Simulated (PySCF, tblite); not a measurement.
# C5H11F2GeN: geometry, infrared bands and NMR shifts

What infrared bands and NMR shifts should C5H11F2GeN (`C[N]([GeH3])C1(C(F)F)CC1`) show?

Computed with tblite 0.8.0 and PySCF 2.14.0, with density-fitted response routines of our own, on a single molecule in the gas phase. Atoms are numbered from 0 throughout.

### 1 The starting structure

20 atoms, charge 0, multiplicity 1; geometry from: force field or distance geometry start.

Bonds of the start (Å): C0–N1 1.45, N1–Ge2 1.85, N1–C3 1.41, C3–C4 1.50, C4–F5 1.38, C4–F6 1.39, C3–C7 1.50, C7–C8 1.51, C8–C3 1.51, C0–H9 1.13, C0–H10 1.10, C0–H11 1.10, Ge2–H12 1.55, Ge2–H13 1.54, Ge2–H14 1.56, C4–H15 1.11, C7–H16 1.10, C7–H17 1.13, C8–H18 1.11, C8–H19 1.10.

### 2 Geometry optimisation with GFN2-xTB

What the job is given:

```
{"job": {"kind": "relax", "xc": "GFN2-xTB", "basis": "xTB"}, "charge": 0, "multiplicity": 1}
C      1.260500     1.319000    -0.297500
N      0.647700     0.347000     0.581100
Ge     1.773400    -1.106000     0.775200
C     -0.660900     0.107100     0.112600
C     -1.581400     1.296000     0.088400
F     -1.667300     1.752700     1.391200
F     -1.134900     2.293600    -0.769900
C     -0.715000    -0.889000    -1.011100
C     -1.355900    -1.212500     0.316300
H      0.803200     1.204700    -1.322900
H      1.006100     2.310100     0.117700
H      2.336700     1.136100    -0.406500
H      3.158900    -0.739400     0.188000
H      1.307600    -2.390900     0.061400
H      1.920300    -1.415500     2.298800
H     -2.600400     1.005800    -0.247300
H      0.207600    -1.392000    -1.335700
H     -1.384600    -0.565500    -1.862100
H     -2.462100    -1.140700     0.302700
H     -0.864600    -1.909800     1.016800
```

Started as:

```
> OMP_NUM_THREADS=1 python probes_run.py task.json out
```

One launch serves the whole session: the jobs run in the order shown.

The program printed:

```text
step      E/eV     max force
  0    -831.96013    2.118
  1    -832.18067    0.911
  2    -832.31918    0.963
  3    -832.37903    0.732
  4    -832.42330    0.444
  5    -832.45745    0.499
  6    -832.50142    0.544
  7    -832.53738    0.439
  8    -832.56653    0.325
  9    -832.58819    0.328
 10    -832.60802    0.366
 11    -832.62810    0.365
 12    -832.64972    0.367
 13    -832.67140    0.355
 14    -832.68967    0.321
 15    -832.70457    0.301
 16    -832.71868    0.228
 17    -832.73284    0.311
 18    -832.74731    0.330
 19    -832.76053    0.228
 20    -832.77077    0.202
 21    -832.77794    0.175
 22    -832.78351    0.178
 23    -832.78803    0.160
 24    -832.79126    0.110
 25    -832.79351    0.112
 26    -832.79541    0.092
 27    -832.79748    0.110
 28    -832.79990    0.113
 29    -832.80252    0.125
 30    -832.80507    0.129
 31    -832.80756    0.120
 32    -832.81033    0.109
 33    -832.81384    0.148
 34    -832.81803    0.162
 35    -832.82186    0.154
 36    -832.82467    0.104
 37    -832.82691    0.101
 38    -832.82920    0.124
 39    -832.83138    0.130
 40    -832.83338    0.122
 41    -832.83489    0.096
 42    -832.83626    0.083
 43    -832.83779    0.087
 44    -832.83989    0.120
 45    -832.84210    0.120
 46    -832.84454    0.140
 47    -832.84710    0.138
 48    -832.84975    0.107
 49    -832.85208    0.115
 50    -832.85389    0.099
 51    -832.85525    0.097
 52    -832.85672    0.091
 53    -832.85864    0.112
 54    -832.86097    0.121
 55    -832.86303    0.134
 56    -832.86503    0.098
 57    -832.86663    0.085
 58    -832.86803    0.079
 59    -832.86935    0.081
 60    -832.87077    0.128
 61    -832.87215    0.090
 62    -832.87353    0.097
 63    -832.87474    0.068
 64    -832.87543    0.075
 65    -832.87617    0.076
 66    -832.87693    0.078
 67    -832.87788    0.079
 68    -832.87910    0.090
 69    -832.88063    0.084
 70    -832.88219    0.081
 71    -832.88348    0.076
 72    -832.88449    0.080
 73    -832.88548    0.076
 74    -832.88675    0.089
 75    -832.88845    0.108
 76    -832.89049    0.119
 77    -832.89248    0.124
 78    -832.89404    0.093
 79    -832.89507    0.084
 80    -832.89585    0.081
 81    -832.89675    0.074
 82    -832.89825    0.066
 83    -832.89948    0.078
 84    -832.90170    0.099
 85    -832.90409    0.135
 86    -832.90659    0.114
 87    -832.90848    0.077
 88    -832.90953    0.111
 89    -832.91059    0.103
 90    -832.91155    0.080
 91    -832.91352    0.088
 92    -832.91452    0.094
 93    -832.91668    0.095
 94    -832.91900    0.110
 95    -832.92020    0.149
 96    -832.92073    0.157
 97    -832.92273    0.104
 98    -832.92406    0.076
 99    -832.92578    0.072
100    -832.92722    0.072
101    -832.92913    0.081
102    -832.93210    0.098
103    -832.93508    0.143
104    -832.93773    0.112
105    -832.92902    0.545
106    -832.94159    0.110
107    -832.94389    0.101
108    -832.94555    0.346
109    -832.95157    0.120
110    -832.95426    0.090
111    -832.95250    0.334
112    -832.95898    0.084
113    -832.96084    0.087
114    -832.96467    0.222
115    -832.96831    0.108
116    -832.97037    0.110
117    -832.97521    0.124
118    -832.97713    0.126
119    -832.97993    0.127
120    -832.98205    0.085
121    -832.98346    0.080
122    -832.98449    0.074
123    -832.98539    0.054
124    -832.98625    0.063
125    -832.98710    0.062
126    -832.98896    0.075
127    -832.99118    0.096
128    -832.99344    0.108
129    -832.99571    0.118
130    -832.99814    0.130
131    -833.00168    0.128
132    -833.00650    0.127
133    -833.01069    0.133
134    -833.01347    0.123
135    -833.01661    0.102
136    -833.01975    0.120
137    -833.02382    0.146
138    -833.02697    0.100
139    -833.02915    0.104
140    -833.03144    0.100
141    -833.03479    0.113
142    -833.03842    0.160
143    -833.04158    0.149
144    -833.04411    0.117
145    -833.04652    0.123
146    -833.04935    0.110
147    -833.05280    0.106
148    -833.05555    0.117
149    -833.05818    0.101
150    -833.06037    0.116
151    -833.06278    0.116
152    -833.06511    0.127
153    -833.06617    0.165
154    -833.06873    0.099
155    -833.07084    0.114
156    -833.07377    0.133
157    -833.07708    0.116
158    -833.08163    0.122
159    -833.08524    0.171
160    -833.06920    0.646
161    -833.08956    0.106
162    -833.09138    0.094
163    -833.09349    0.284
164    -833.09751    0.096
165    -833.09931    0.096
166    -833.10644    0.113
167    -833.10925    0.104
168    -833.11350    0.109
169    -833.11641    0.089
170    -833.11779    0.077
171    -833.11842    0.120
172    -833.11904    0.054
173    -833.11949    0.038
174    -833.11979    0.032
175    -833.12008    0.030
176    -833.12031    0.027
177    -833.12048    0.031
178    -833.12063    0.036
179    -833.12079    0.028
180    -833.12100    0.033
181    -833.12126    0.041
182    -833.12157    0.042
183    -833.12190    0.044
184    -833.12231    0.047
185    -833.12281    0.046
186    -833.12328    0.045
187    -833.12356    0.047
188    -833.12381    0.036
189    -833.12397    0.031
190    -833.12418    0.023
191    -833.12432    0.026
192    -833.12453    0.025
193    -833.12466    0.023
194    -833.12475    0.021
195    -833.12481    0.019
196    -833.12488    0.013
197    -833.12495    0.017
198    -833.12501    0.017
199    -833.12505    0.016
200    -833.12509    0.015
201    -833.12512    0.010
202    -833.12514    0.007
```

Relaxation path: (not every step is listed)

```
step  energy from step 0 (eV)  largest force (eV/Å)
   0                   0.0000                2.1184
   1                  -0.2205                0.9109
   2                  -0.3590                0.9626
   3                  -0.4189                0.7316
   4                  -0.4632                0.4435
   5                  -0.4973                0.4991
   6                  -0.5413                0.5441
   7                  -0.5772                0.4394
   8                  -0.6064                0.3249
  26                  -0.8353                0.0924
  44                  -0.8798                0.1201
  62                  -0.9134                0.0974
  80                  -0.9357                0.0807
  98                  -0.9639                0.0760
 116                  -1.0102                0.1100
 134                  -1.0533                0.1231
 152                  -1.1050                0.1265
 170                  -1.1577                0.0766
 188                  -1.1637                0.0357
 197                  -1.1648                0.0169
 198                  -1.1649                0.0168
 199                  -1.1649                0.0161
 200                  -1.1650                0.0147
 201                  -1.1650                0.0105
 202                  -1.1650                0.0075
```

Close pairs (by a distance rule), those that changed most:

```
   bond  before (Å)  after (Å)  change (Å)
Ge2–H14       1.562      1.491      -0.070
 C7–H17       1.130      1.080      -0.050
Ge2–H12       1.549      1.501      -0.048
Ge2–H13       1.542      1.500      -0.042
  C0–H9       1.129      1.092      -0.037
  C4–F6       1.390      1.355      -0.034
 C8–H18       1.109      1.079      -0.029
 C8–H19       1.104      1.079      -0.025
```

The end geometry stands in the next job.

### 3 Infrared spectrum with GFN2-xTB

What the job is given:

```
{"job": {"kind": "ir", "xc": "GFN2-xTB", "basis": "xTB"}, "charge": 0, "multiplicity": 1}
C      1.485610     0.748071    -1.087045
N      0.815936    -0.144338    -0.154954
Ge     1.632371    -0.478890     1.452757
C     -0.603886    -0.069726    -0.162090
C     -1.209986     1.037622     0.672682
F     -0.791167     0.906159     1.967063
F     -0.792204     2.267457     0.285234
C     -1.367206    -0.502022    -1.382301
C     -1.374184    -1.362794    -0.157439
H      1.105213     0.586140    -2.097359
H      1.364413     1.807040    -0.838905
H      2.549415     0.510177    -1.070484
H      1.868662     0.711753     2.335242
H      2.959612    -1.052216     1.054147
H      0.777699    -1.494885     2.131699
H     -2.309583     1.041396     0.672008
H     -0.792574    -0.841871    -2.228959
H     -2.262502     0.040406    -1.646604
H     -2.274605    -1.431927     0.433893
H     -0.786184    -2.266873    -0.181622
```

The program printed:

```text
mode    cm-1     km/mol
  1      22.2      2.17
  2      93.7      0.42
  3     144.5      6.28
  4     146.2      4.26
  5     195.5      2.56
  6     207.1      1.21
  7     224.9      1.10
  8     251.1      2.35
  9     286.2      5.62
 10     296.8      3.05
 11     331.1      1.84
 12     430.7     10.55
 13     501.3     28.96
 14     547.0     84.20
 15     562.3     38.76
 16     592.1     44.73
 17     623.1     53.44
 18     766.6    309.56
 19     796.4      3.07
 20     813.5    146.05
 21     833.3     65.14
 22     863.5    113.69
 23     893.8      8.59
 24     923.2      5.20
 25     990.5    177.09
 26     995.3      0.37
 27    1028.7      8.35
 28    1064.0     31.50
 29    1066.6     79.20
 30    1077.4      7.54
 31    1103.3     15.29
 32    1129.2     10.53
 33    1143.6      0.13
 34    1174.9     21.87
 35    1236.4     29.60
 36    1256.9     35.34
 37    1266.1     45.10
 38    1365.8     16.68
 39    1419.4      1.83
 40    1423.9      0.77
 41    1474.5     10.15
 42    1479.7      3.40
 43    1501.7      6.37
 44    1957.0    141.14
 45    2015.2    457.83
 46    2084.3    427.45
 47    2899.7     44.26
 48    2925.9     44.44
 49    2975.4     51.60
 50    2990.9     31.91
 51    3085.3     19.81
 52    3087.6     13.53
 53    3103.5      7.50
 54    3118.1     27.76
```

Which atoms move in the most intense modes:

```
cm⁻¹  km/mol                         atoms
 547    84.2  H12 42 %, H14 15 %, H13 11 %
 767   309.6  H14 42 %, H13 34 %, H12 18 %
 814   146.1  H14 59 %, H13 20 %, H12 17 %
 864   113.7            H12 46 %, H13 40 %
 990   177.1              C4 58 %, F5 22 %
1957   141.1  H12 64 %, H13 24 %, H14 12 %
2015   457.8            H13 62 %, H12 32 %
2084   427.4            H14 82 %, H13 13 %
```

### 4 NMR shieldings: PBE0/pcSseg-1

Settings changed since step 3:

```diff
@@ -1,2 +1,2 @@
-{"job": {"kind": "ir", "xc": "GFN2-xTB", "basis": "xTB"}, "charge": 0, "multiplicity": 1}
+{"job": {"kind": "nmr", "xc": "PBE0", "basis": "pcSseg-1"}, "charge": 0, "multiplicity": 1}
 C      1.485610     0.748071    -1.087045
```

With the program's defaults for keys left out, this is: GIAO PBE0/pcSseg-1 NMR shielding, non-relativistic, gas phase.

The program printed:

```text
coarse grid: 76232 points
cycle   1  E = -2527.4087733702  dE =  6.120e-01  |g| = 1.094e+00  |ddm| = 4.062e+00
cycle   2  E = -2527.3127995776  dE =  9.597e-02  |g| = 1.312e+00  |ddm| = 1.347e+00
cycle   3  E = -2527.5335046466  dE = -2.207e-01  |g| = 1.557e-01  |ddm| = 8.908e-01
cycle   4  E = -2527.5369909966  dE = -3.486e-03  |g| = 6.194e-02  |ddm| = 1.440e-01
cycle   5  E = -2527.5375287089  dE = -5.377e-04  |g| = 1.003e-02  |ddm| = 5.628e-02
cycle   6  E = -2527.5375472667  dE = -1.856e-05  |g| = 4.356e-03  |ddm| = 1.364e-02
cycle   7  E = -2527.5375506266  dE = -3.360e-06  |g| = 8.185e-04  |ddm| = 4.195e-03
final grid: 162376 points
cycle   8  E = -2527.5374904820  dE =  5.583e-09  |g| = 1.195e-03  |ddm| = 3.710e-03
cycle   9  E = -2527.5374900990  dE =  3.830e-07  |g| = 1.840e-03  |ddm| = 2.773e-03
cycle  10  E = -2527.5374907702  dE = -6.712e-07  |g| = 1.241e-04  |ddm| = 1.695e-03
cycle  11  E = -2527.5374907736  dE = -3.403e-09  |g| = 2.705e-05  |ddm| = 1.578e-04
cycle  12  E = -2527.5374907737  dE = -1.219e-10  |g| = 4.485e-06  |ddm| = 2.402e-05
converged SCF energy = -2527.5374907737

GIAO shielding tensors (ppm)
atom      isotropic    diamagn.    paramagn.     s11        s22        s33       span
  0 C      146.121     245.325     -99.204    124.696    126.963    186.704     62.008
  1 N      244.860     327.996     -83.136    203.843    244.268    286.470     82.627
  2 Ge    1451.413    2757.275   -1305.862   1321.844   1382.818   1649.578    327.734
  3 C      140.193     249.573    -109.380    106.657    122.366    191.556     84.898
  4 C       56.232     237.461    -181.228     31.121     66.668     70.908     39.787
  5 F      296.698     476.327    -179.628    190.562    323.872    375.661    185.099
  6 F      305.983     474.596    -168.613    202.686    335.044    380.219    177.533
  7 C      174.360     252.562     -78.202    145.731    177.392    199.957     54.226
  8 C      169.040     253.094     -84.054    135.312    173.609    198.198     62.886
  9 H       29.009      31.022      -2.013     23.722     27.561     35.744     12.023
 10 H       28.536      30.378      -1.842     22.873     27.174     35.561     12.688
 11 H       29.224      30.470      -1.246     23.772     26.896     37.004     13.232
 12 H       26.833      29.723      -2.890     19.529     23.071     37.898     18.369
 13 H       27.538      30.212      -2.674     20.089     22.805     39.720     19.631
 14 H       27.327      30.681      -3.354     20.322     24.433     37.226     16.905
 15 H       26.184      29.597      -3.413     23.435     24.385     30.732      7.297
 16 H       30.652      31.989      -1.337     25.520     27.689     38.748     13.229
 17 H       31.052      31.541      -0.489     25.446     26.982     40.728     15.281
 18 H       31.015      31.960      -0.945     25.884     26.831     40.331     14.448
 19 H       31.031      32.394      -1.363     26.101     28.468     38.524     12.423
```

It took 2.9 min on 1 thread of Intel Xeon at 2.50GHz, shared host; peak memory 1.1 GiB.

Shifts follow as δ = σ(reference) − σ, with reference shieldings (ppm) from runs at the same level and on the same kind of geometry: 1H TMS 31.72, 13C TMS 186.9, 19F CFCl3 170.9, 15N NH3 267.7, 73Ge GeMe4 1331. The references are single molecules in the gas phase, so shifts against H2O, NH3, PH3, H3PO4 or CFCl3 are not on the usual liquid scales and can be off by tens of ppm. Atoms listed in one row are averaged.

```
        atoms                               environment  σ (ppm)  δ (ppm)
           C4                      sp3 CH bonded to 2 F     56.2    130.7
           C3                three-membered-ring carbon    140.2     46.7
           C0                 methyl carbon bonded to N    146.1     40.8
       C7, C8                three-membered-ring carbon    171.7     15.2
          H15       hydrogen on an sp3 CH bonded to 2 F    26.18     5.53
H12, H13, H14       hydrogen on a germanium bonded to N    27.23     4.48
 H9, H10, H11   hydrogen on a methyl carbon bonded to N    28.92     2.79
     H16, H19  hydrogen on a three-membered-ring carbon    30.84     0.88
     H17, H18  hydrogen on a three-membered-ring carbon    31.03     0.68
           N1                nitrogen bonded to 2 C, Ge    244.9     22.9
          Ge2                germanium bonded to N, 3 H     1451     -120
       F5, F6                   fluorine of a CF2 group    301.3   -130.4
```

Charges from the same density, by scheme (e):

```
 atoms  Mulliken    IAO  Hirshfeld  ESP fit
    C0     -0.04  -0.30      -0.08    -0.42
    N1     -0.84  -0.47      -0.17    -0.20
   Ge2      0.46   0.61       0.32     0.32
    C3     -0.24   0.07       0.02     0.12
    C4      0.67   0.42       0.14     0.27
F5, F6     -0.30  -0.30      -0.09    -0.21
C7, C8     -0.13  -0.29      -0.09    -0.33
```

Mayer bond orders: C0–N1 0.95, N1–Ge2 0.81, N1–C3 1.01, C3–C4 0.95, C4–F5 0.92, C4–F6 0.96, C3–C7 0.95, C7–C8 0.98, C8–C3 0.93.

Ring of atoms C3, C7, C8: NICS(0) -42.5, NICS(1) -8.5, NICS(1)zz -20.4 ppm (means of both faces).

The two faces differ (NICS(1)zz -23.2 and -17.7 ppm).

In rings of three or four atoms NICS is ruled by the nearby σ bonds, so it says little on aromaticity.

### 5 Summary of results

| quantity | value |
| --- | --- |
| strongest single infrared mode (GFN2-xTB) | 2015 cm⁻¹, 458 km/mol |
| zero-point energy (GFN2-xTB) | 92.6 kcal/mol |
| 13C shifts against TMS (PBE0/pcSseg-1, means over atoms taken as alike) | 130.7, 46.7, 40.8, 15.2 ppm |
| 1H shifts against TMS (PBE0/pcSseg-1, means over atoms taken as alike) | 5.53, 4.48, 2.79, 0.88, 0.68 ppm |
| 15N shifts against NH3 (PBE0/pcSseg-1) | 22.9 ppm |
| 73Ge shifts against GeMe4 (PBE0/pcSseg-1) | -120 ppm |
| 19F shifts against CFCl3 (PBE0/pcSseg-1, means over atoms taken as alike) | -130.4 ppm |

What this shows: Relaxing lowered the energy by 1.165 eV in 202 steps; the close pair that moved most is Ge2–H14, from 1.562 to 1.491 Å. All 54 modes are real, so the xTB geometry is a minimum. The strongest single mode, at 2015 cm⁻¹, moves mainly H13 and H12. GFN2-xTB is a fitted tight-binding method: band positions and strengths are rough. Its intensities can rank the bands wrongly. The most deshielded hydrogen is H15 (hydrogen on an sp3 CH bonded to 2 F), at 5.53 ppm: its carbon carries F, which withdraws density. At PBE0/pcSseg-1: The largest span, 328 ppm, is at Ge2, where the paramagnetic term is -1306 ppm. Spin-orbit coupling is left out, which matters for shieldings and couplings at and beside the heavy atoms.
